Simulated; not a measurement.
# BPb: structure types compared, part 4 of 4

Aim: relax 2 candidate structures of BPb by the same steps and rank them by energy.

DFT PBE, scalar-relativistic, plane waves, PAW. Earlier steps stand in the parts before.

### Step 10. Results


This closing draws on all 4 parts.

Formation energies count from the elements, computed with the same settings in runs not shown here.

Rows marked E are candidates relaxed earlier by the same steps.

```
candidate                                     start  space group at the end  atoms  volume (Å³/atom)  energy above the lowest (meV/atom)  gap on the mesh (eV)  formation energy (eV/atom)
        A           wurtzite type (P6_3mc, No. 186)                  P6_3mc      4             20.94                                 0.0                  0.00                      +1.175
        B           rock salt type (Fm-3m, No. 225)                   Fm-3m      2             18.14                               141.7                  0.00                      +1.316
       E1  nickel arsenide type (P6_3/mmc, No. 194)                P6_3/mmc      4             18.84                               158.7                  0.00                      +1.333
```

The lowest is A, in P6_3mc; B follows 142 meV/atom higher. Other structures, not tried here, may lie lower. The lowest formation energy here, +1.17 eV/atom, is positive, so the elements lie lower than the structures tried; another structure of the compound can lie lower. The runs treat Pb without spin-orbit coupling.

Time and hardware: 6 of the runs behind this (inputs of 2 to 4 atoms) took 0.66 s to 1.8 min of wall time each (median 16 s), on one thread of Arm Neoverse V2. For example: PBE single point (2 runs), 0.66 to 2.6 s each; PBE cell relaxation (3 runs), 27 s to 1.8 min each. Each time covers all that its run computed. The hosts were shared, so the times are rough. The program was a development build.
